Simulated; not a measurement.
# MgF2: the cost of one run

Computed with an electronic-structure code (DFT PBEsol, scalar-relativistic, plane waves, PAW, unless a step's input says otherwise).

## Step 1: Starting point

It takes space group Amm2 (No. 38, orthorhombic). The conventional cell has a = 3.245 Å, b = 2.831 Å, c = 6.991 Å, α = 90.00°, β = 90.00°, γ = 90.00°. Mg (site symmetry mm2) is surrounded by 7 F at 2.01 to 2.18 Å. F (site symmetry mm2) is surrounded by 4 Mg at 2.18 Å. F (site symmetry mm2) has 3 Mg at 2.01 to 2.05 Å as nearest neighbours.

Structure file:

```xyz
3
Lattice="3.2449 0.0000 0.0000 0.0000 1.4154 3.4956 0.0000 -1.4154 3.4956" Properties=species:S:1:pos:R:3 pbc="T T T"
Mg    1.6224    0.0000    0.0901
F     0.0000    0.0000    3.9308
F     1.6224    0.0000    2.0965
```

The structure comes from the Materials Project (structure only).

## Step 2: A distortion that keeps the symmetry

What differs from the listed cell: strain xx, yy, zz, yz, xz, xy = -2.7, -4.4, -3.1, +0.0, +0.0, +0.0 %; atoms moved by 0.03 Å root mean square, at most 0.04 Å.

Contents of input.yaml:

```yaml
crystal:
  lattice:
    - [3.1556214875, 0.0, 0.0]
    - [0.0, 1.3530119581, 3.3886656608]
    - [0.0, -1.3530119581, 3.3886656608]
  atoms:
    - { symbol: Mg, position: [0.5, 0.0117524325, 0.0117524325] }
    - { symbol: F, position: [0.0, 0.5679674041, 0.5679674041] }
    - { symbol: F, position: [0.5, 0.2952796635, 0.2952796635] }
basis:
  ecutwfc: 420
kpoints:
  mp_grid: { grid: [8, 8, 8] }
hamiltonian:
  xc: pbesol
scf:
  occupations: { method: gaussian, width: 0.02 }
output:
  forces: true
  stress: true
  eigenvalues: true
  write_density: true
  write_potential: true
  elf: true
  volumetric_format: npy
```

The run is started by

```sh
> dft run input.yaml --threads 1 --pin off --max-ram 1331MiB --backend cpu --events-out ev --progress --plain --runs-dir out
```

What time and memory should one allow on 1 thread of an x86-64 CPU, shared host?

About 12 s, with a peak of 0.34 GiB.
